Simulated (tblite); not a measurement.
# GaAsH6 (SMILES [GaH3-][AsH3+]): a chain of runs

Wanted: a geometry optimisation (GFN1-xTB), then a structure relaxation, then a structure relaxation, then a geometry optimisation, then a structure relaxation, then a geometry optimisation of GaAsH6. The setting varied is the optimiser. 

Program for the calculation: tblite 0.8.0.

4 further runs of the same task are left out: 4 set aside as unsound or not needed.

## Step 1: The molecule

GaAsH6 has 8 atoms, charge 0, and is taken as a singlet. SMILES: `[GaH3-][AsH3+]`. The coordinates come from a PBE0-D4/def2-TZVP relaxation. The run starts from this shape.

Bond lengths: Ga1–As2 2.660 Å, Ga1–H3 1.574 Å, Ga1–H4 1.574 Å, Ga1–H5 1.574 Å, As2–H6 1.509 Å, As2–H7 1.509 Å, As2–H8 1.509 Å. Some angles: Ga1–As2–H6 120.3°, Ga1–As2–H7 120.4°, Ga1–As2–H8 120.3°, As2–Ga1–H3 96.1°, As2–Ga1–H4 96.0°, As2–Ga1–H5 96.1°, H6–As2–H7 96.8°, H6–As2–H8 96.8°, H7–As2–H8 96.8°, H3–Ga1–H4 118.9°.

## Step 2: A structure relaxation at GFN1-xTB (run 1)

The input, input.xyz:

```xyz
8

Ga    -0.484000     0.147800    -1.471200
As     0.365000    -0.117600     1.036000
H      0.423200    -0.988100    -2.075500
H     -1.996500    -0.166900    -1.167600
H     -0.038000     1.648300    -1.639500
H      1.005200     1.046800     1.750900
H      1.421100    -1.139300     1.379400
H     -0.603800    -0.488100     2.131900
```

The input, xtb_job.py:

```python
import json
import numpy as np
from ase.io import read
from tblite.ase import TBLite
from ase.units import kJ, mol as mol_
from ase.units import Debye
from ase.optimize import BFGS

atoms = read("input.xyz")
start = atoms.get_positions()

atoms.calc = TBLite(method="GFN1-xTB", charge=0, multiplicity=1, verbosity=0)
opt = BFGS(atoms, trajectory="opt.traj", logfile="-")
done = opt.run(fmax=0.05, steps=300)
print("converged:", done, "after", opt.nsteps, "steps")
print(f"E: {atoms.get_potential_energy() / (kJ / mol_):.6f} kJ/mol")
print(f"Dipole: {np.linalg.norm(atoms.get_dipole_moment()) / Debye:.4f} D")
print("Charges:", np.round(atoms.get_charges(), 4))
print("Final positions (angstrom):")
for a in atoms:
    print(f"{a.symbol:<2} {a.x:12.6f} {a.y:12.6f} {a.z:12.6f}")
print(f"largest displacement {np.linalg.norm(atoms.positions - start, axis=1).max():.4f} angstrom")
json.dump(dict(energy=atoms.get_potential_energy(), forces=atoms.get_forces().tolist(), dipole=atoms.get_dipole_moment().tolist(), charges=atoms.get_charges().tolist(),
               symbols=atoms.get_chemical_symbols(), start=start.tolist(), final=atoms.positions.tolist(), success=bool(done)), open("results.json", "w"))
```

Started as:

```bash
$ python xtb_job.py
```

Output:

```text
Step     Time          Energy          fmax
BFGS:    0 hh:mm:ss     -188.557338        0.722599
BFGS:    1 hh:mm:ss     -188.582499        0.584785
BFGS:    2 hh:mm:ss     -188.631570        0.737907
BFGS:    3 hh:mm:ss     -188.639454        0.496262
BFGS:    4 hh:mm:ss     -188.648925        0.077002
BFGS:    5 hh:mm:ss     -188.649236        0.064988
BFGS:    6 hh:mm:ss     -188.650288        0.038954
converged: True after 6 steps
E: -18201.985794 kJ/mol
Dipole: 4.2242 D
Charges: [ 0.2151  0.1052 -0.1375 -0.1375 -0.1375  0.0307  0.0307  0.0307]
Final positions (angstrom):
Ga    -0.474093     0.144729    -1.441765
As     0.357346    -0.115227     1.013128
H      0.401795    -0.967050    -2.082753
H     -1.976898    -0.159608    -1.190470
H     -0.051438     1.624706    -1.654309
H      0.987151     0.976055     1.763901
H      1.379902    -1.087607     1.413146
H     -0.531565    -0.473099     2.123522
largest displacement 0.0743 angstrom
```

Run time: 1.2 s. Hardware: 1 thread of Intel Xeon at 2.50GHz (Skylake/Cascade Lake), shared host.

Step by step:

```csv
step,energy from the first frame kept (eV),largest force (eV/Å)
0,0.0000,0.7226
1,-0.0252,0.5848
2,-0.0742,0.7379
3,-0.0821,0.4963
4,-0.0916,0.0770
5,-0.0919,0.0650
6,-0.0930,0.0390
```

After the run. Bond lengths: Ga1–As2 2.605 Å, Ga1–H3 1.554 Å, Ga1–H4 1.554 Å, Ga1–H5 1.554 Å, As2–H6 1.467 Å, As2–H7 1.467 Å, As2–H8 1.467 Å. Some angles: Ga1–As2–H6 123.0°, Ga1–As2–H7 123.1°, Ga1–As2–H8 123.0°, As2–Ga1–H3 97.9°, As2–Ga1–H4 97.9°, As2–Ga1–H5 97.9°, H6–As2–H7 93.1°, H6–As2–H8 93.1°, H7–As2–H8 93.1°, H3–Ga1–H4 118.2°.

## Step 3: A structure relaxation at GFN1-xTB (run 2)

The input, geom.xyz:

```xyz
8

Ga    -0.484000     0.147800    -1.471200
As     0.365000    -0.117600     1.036000
H      0.423200    -0.988100    -2.075500
H     -1.996500    -0.166900    -1.167600
H     -0.038000     1.648300    -1.639500
H      1.005200     1.046800     1.750900
H      1.421100    -1.139300     1.379400
H     -0.603800    -0.488100     2.131900
```

The input, job.py:

```python
import json
import numpy as np
from ase.io import read
from tblite.ase import TBLite
from ase.units import kcal, mol as mol_
from ase.units import Debye
from ase.optimize import LBFGS

molecule = read("geom.xyz")
start = molecule.get_positions()

molecule.calc = TBLite(method="GFN1-xTB", charge=0, verbosity=0)
opt = LBFGS(molecule, trajectory="opt.traj", logfile="-")
done = opt.run(fmax=0.05, steps=300)
print("converged:", done, "after", opt.nsteps, "steps")
print(f"Potential energy: {molecule.get_potential_energy() / (kcal / mol_):.6f} kcal/mol")
print(f"Dipole: {np.linalg.norm(molecule.get_dipole_moment()) / Debye:.4f} D")
print("Charges:", np.round(molecule.get_charges(), 4))
print("Final positions (angstrom):")
for a in molecule:
    print(f"{a.symbol:<2} {a.x:12.6f} {a.y:12.6f} {a.z:12.6f}")
print(f"largest displacement {np.linalg.norm(molecule.positions - start, axis=1).max():.4f} angstrom")
json.dump(dict(energy=molecule.get_potential_energy(), forces=molecule.get_forces().tolist(), dipole=molecule.get_dipole_moment().tolist(), charges=molecule.get_charges().tolist(),
               symbols=molecule.get_chemical_symbols(), start=start.tolist(), final=molecule.positions.tolist(), success=bool(done)), open("results.json", "w"))
```

Started as:

```bash
$ python job.py
```

Output:

```text
Step     Time          Energy          fmax
LBFGS:    0 hh:mm:ss     -188.557338        0.722599
LBFGS:    1 hh:mm:ss     -188.582499        0.584785
LBFGS:    2 hh:mm:ss     -188.631570        0.737907
LBFGS:    3 hh:mm:ss     -188.639454        0.496262
LBFGS:    4 hh:mm:ss     -188.648925        0.077002
LBFGS:    5 hh:mm:ss     -188.649236        0.064988
LBFGS:    6 hh:mm:ss     -188.650288        0.038954
converged: True after 6 steps
Potential energy: -4350.379014 kcal/mol
Dipole: 4.2242 D
Charges: [ 0.2151  0.1052 -0.1375 -0.1375 -0.1375  0.0307  0.0307  0.0307]
Final positions (angstrom):
Ga    -0.474093     0.144729    -1.441765
As     0.357346    -0.115227     1.013128
H      0.401795    -0.967050    -2.082753
H     -1.976898    -0.159608    -1.190470
H     -0.051438     1.624706    -1.654309
H      0.987151     0.976055     1.763901
H      1.379902    -1.087607     1.413146
H     -0.531565    -0.473099     2.123522
largest displacement 0.0743 angstrom
```

It took 1.5 s on 1 thread of Intel Xeon at 2.50GHz (Skylake/Cascade Lake), shared host.

Steps, from the record of the run:

```csv
step,energy from the first frame kept (eV),largest force (eV/Å)
0,0.0000,0.7226
1,-0.0252,0.5848
2,-0.0742,0.7379
3,-0.0821,0.4963
4,-0.0916,0.0770
5,-0.0919,0.0650
6,-0.0930,0.0390
```

After the run. Bond lengths: Ga1–As2 2.605 Å, Ga1–H3 1.554 Å, Ga1–H4 1.554 Å, Ga1–H5 1.554 Å, As2–H6 1.467 Å, As2–H7 1.467 Å, As2–H8 1.467 Å. Some angles: Ga1–As2–H6 123.0°, Ga1–As2–H7 123.1°, Ga1–As2–H8 123.0°, As2–Ga1–H3 97.9°, As2–Ga1–H4 97.9°, As2–Ga1–H5 97.9°, H6–As2–H7 93.1°, H6–As2–H8 93.1°, H7–As2–H8 93.1°, H3–Ga1–H4 118.2°.

## Step 4: A geometry optimisation at GFN1-xTB (run 3)

The input, molecule.xyz:

```xyz
8

Ga    -0.484000     0.147800    -1.471200
As     0.365000    -0.117600     1.036000
H      0.423200    -0.988100    -2.075500
H     -1.996500    -0.166900    -1.167600
H     -0.038000     1.648300    -1.639500
H      1.005200     1.046800     1.750900
H      1.421100    -1.139300     1.379400
H     -0.603800    -0.488100     2.131900
```

The input, xtb_job.py:

```python
"""GFN1-xTB geometry optimisation with ASE"""
import json
import numpy as np
from ase.io import read
from tblite.ase import TBLite
from ase.units import Hartree
from ase.units import Debye
from ase.optimize import BFGSLineSearch

atoms = read("molecule.xyz")
start = atoms.get_positions()

atoms.calc = TBLite(method="GFN1-xTB", verbosity=0)
opt = BFGSLineSearch(atoms, trajectory="opt.traj", logfile="-")
done = opt.run(fmax=0.05, steps=300)
print("converged:", done, "after", opt.nsteps, "steps")
print(f"Energy: {atoms.get_potential_energy() / Hartree:.6f} Eh")
print(f"Dipole: {np.linalg.norm(atoms.get_dipole_moment()) / Debye:.4f} D")
for a, q in zip(atoms, atoms.get_charges()):
    print(f"{a.symbol}{a.index + 1} {q:+.4f}")
print("Final positions (angstrom):")
for a in atoms:
    print(f"{a.symbol:<2} {a.x:12.6f} {a.y:12.6f} {a.z:12.6f}")
print(f"largest displacement {np.linalg.norm(atoms.positions - start, axis=1).max():.4f} angstrom")
json.dump(dict(energy=atoms.get_potential_energy(), forces=atoms.get_forces().tolist(), dipole=atoms.get_dipole_moment().tolist(), charges=atoms.get_charges().tolist(),
               symbols=atoms.get_chemical_symbols(), start=start.tolist(), final=atoms.positions.tolist(), success=bool(done)), open("results.json", "w"))
```

Started as:

```bash
$ python xtb_job.py
```

Output:

```text
Step[ FC]     Time          Energy          fmax
BFGSLineSearch:    0[  0] hh:mm:ss     -188.557338       0.7226
BFGSLineSearch:    1[  2] hh:mm:ss     -188.621139       0.6778
BFGSLineSearch:    2[  4] hh:mm:ss     -188.648008       0.0864
BFGSLineSearch:    3[  5] hh:mm:ss     -188.649877       0.0436
converged: True after 3 steps
Energy: -6.932755 Eh
Dipole: 4.2266 D
Ga1 +0.2149
As2 +0.1052
H3 -0.1375
H4 -0.1375
H5 -0.1375
H6 +0.0308
H7 +0.0308
H8 +0.0308
Final positions (angstrom):
Ga    -0.473707     0.144606    -1.440668
As     0.356961    -0.115121     1.011913
H      0.402536    -0.967455    -2.081336
H     -1.976702    -0.159862    -1.188821
H     -0.050821     1.624882    -1.652774
H      0.986488     0.975665     1.762406
H      1.379001    -1.087025     1.411810
H     -0.531555    -0.472790     2.121870
largest displacement 0.0745 angstrom
```

Run time: 1.6 s. Hardware: 1 thread of Intel Xeon at 2.50GHz (Skylake/Cascade Lake), shared host.

Step by step:

```csv
step,energy from the first frame kept (eV),largest force (eV/Å)
0,0.0000,0.7226
1,-0.0638,0.6778
2,-0.0907,0.0864
3,-0.0925,0.0436
```

After the run. Bond lengths: Ga1–As2 2.602 Å, Ga1–H3 1.554 Å, Ga1–H4 1.554 Å, Ga1–H5 1.554 Å, As2–H6 1.466 Å, As2–H7 1.466 Å, As2–H8 1.466 Å. Some angles: Ga1–As2–H6 123.0°, Ga1–As2–H7 123.1°, Ga1–As2–H8 123.0°, As2–Ga1–H3 97.9°, As2–Ga1–H4 97.8°, As2–Ga1–H5 97.9°, H6–As2–H7 93.1°, H6–As2–H8 93.1°, H7–As2–H8 93.1°, H3–Ga1–H4 118.2°.

Runs 4 to 5 aren't shown in full; the table further down has their settings and results.

## Step 5: A geometry optimisation at GFN1-xTB (run 6)

input.xyz is that of step 2.

The input, xtb_job.py:

```python
"""GFN1-xTB geometry optimisation with ASE"""
import json
import numpy as np
from ase.io import read
from tblite.ase import TBLite
from ase.units import Hartree
from ase.units import Debye
from ase.optimize import MDMin

mol = read("input.xyz")
start = mol.get_positions()

mol.calc = TBLite(method="GFN1-xTB", charge=0, verbosity=0)
opt = MDMin(mol, trajectory="opt.traj", logfile="-")
done = opt.run(fmax=0.05, steps=300)
print("converged:", done, "after", opt.nsteps, "steps")
print(f"E: {mol.get_potential_energy() / Hartree:.6f} Eh")
print(f"Dipole: {np.linalg.norm(mol.get_dipole_moment()) / Debye:.4f} D")
for a, q in zip(mol, mol.get_charges()):
    print(f"{a.symbol}{a.index + 1} {q:+.4f}")
print("Final positions (angstrom):")
for a in mol:
    print(f"{a.symbol:<2} {a.x:12.6f} {a.y:12.6f} {a.z:12.6f}")
print(f"largest displacement {np.linalg.norm(mol.positions - start, axis=1).max():.4f} angstrom")
json.dump(dict(energy=mol.get_potential_energy(), forces=mol.get_forces().tolist(), dipole=mol.get_dipole_moment().tolist(), charges=mol.get_charges().tolist(),
               symbols=mol.get_chemical_symbols(), start=start.tolist(), final=mol.positions.tolist(), success=bool(done)), open("results.json", "w"))
```

Started as:

```bash
$ python xtb_job.py
```

Output:

```text
Step     Time          Energy          fmax
MDMin:    0 hh:mm:ss     -188.557338        0.722599
MDMin:    1 hh:mm:ss     -188.590941        0.528643
MDMin:    2 hh:mm:ss     -188.635249        0.456991
MDMin:    3 hh:mm:ss     -188.638589        0.628615
MDMin:    4 hh:mm:ss     -188.647913        0.196879
MDMin:    5 hh:mm:ss     -188.644693        0.488281
MDMin:    6 hh:mm:ss     -188.649958        0.117135
MDMin:    7 hh:mm:ss     -188.647889        0.378088
MDMin:    8 hh:mm:ss     -188.650730        0.123197
MDMin:    9 hh:mm:ss     -188.649583        0.268016
MDMin:   10 hh:mm:ss     -188.651264        0.062875
MDMin:   11 hh:mm:ss     -188.650690        0.212701
MDMin:   12 hh:mm:ss     -188.651580        0.069153
MDMin:   13 hh:mm:ss     -188.651309        0.140274
MDMin:   14 hh:mm:ss     -188.651792        0.032637
converged: True after 14 steps
E: -6.932826 Eh
Dipole: 4.2252 D
Ga1 +0.2158
As2 +0.1050
H3 -0.1374
H4 -0.1374
H5 -0.1374
H6 +0.0305
H7 +0.0305
H8 +0.0304
Final positions (angstrom):
Ga    -0.476445     0.145472    -1.448608
As     0.360160    -0.116110     1.021500
H      0.397071    -0.964393    -2.091235
H     -1.977854    -0.157947    -1.200578
H     -0.055234     1.623353    -1.663644
H      0.989965     0.975121     1.772750
H      1.382993    -1.088377     1.421897
H     -0.528457    -0.474219     2.132318
largest displacement 0.0766 angstrom
```

Run time: 1.9 s. Hardware: 1 thread of Intel Xeon at 2.50GHz (Skylake/Cascade Lake), shared host.

Steps, from the record of the run:

```csv
step,energy from the first frame kept (eV),largest force (eV/Å)
0,0.0000,0.7226
1,-0.0336,0.5286
2,-0.0779,0.4570
3,-0.0813,0.6286
4,-0.0906,0.1969
5,-0.0874,0.4883
6,-0.0926,0.1171
7,-0.0906,0.3781
8,-0.0934,0.1232
9,-0.0922,0.2680
10,-0.0939,0.0629
11,-0.0934,0.2127
12,-0.0942,0.0692
13,-0.0940,0.1403
14,-0.0945,0.0326
```

After the run. Bond lengths: Ga1–As2 2.621 Å, Ga1–H3 1.552 Å, Ga1–H4 1.552 Å, Ga1–H5 1.552 Å, As2–H6 1.467 Å, As2–H7 1.467 Å, As2–H8 1.467 Å. Some angles: Ga1–As2–H6 123.1°, Ga1–As2–H7 123.1°, Ga1–As2–H8 123.0°, As2–Ga1–H3 98.0°, As2–Ga1–H4 98.0°, As2–Ga1–H5 98.0°, H6–As2–H7 93.1°, H6–As2–H8 93.1°, H7–As2–H8 93.1°, H3–Ga1–H4 118.1°.

## Step 6: Overview of the runs

```csv
run,optimiser,energy (Eh),dipole moment (D),wall time
1,BFGS,-6.932770,4.22,1.2 s
2,LBFGS,-6.932770,4.22,1.5 s
3,BFGSLineSearch,-6.932755,4.23,1.6 s
4,FIRE,-6.932758,4.19,1.9 s
5,FIRE2,-6.932778,4.22,1.1 s
6,MDMin,-6.932825,4.23,1.9 s
```

## Step 7: What came out

| quantity | value |
| --- | --- |
| run 6, GFN1-xTB: total energy at the end | -6.93283 Eh |
| run 6, GFN1-xTB: dipole moment | 4.23 D |

**Reading.** The lowest energy is that of run 6; the highest lies 0.002 eV above it. All runs together took 9.2 s, the longest 1.9 s.
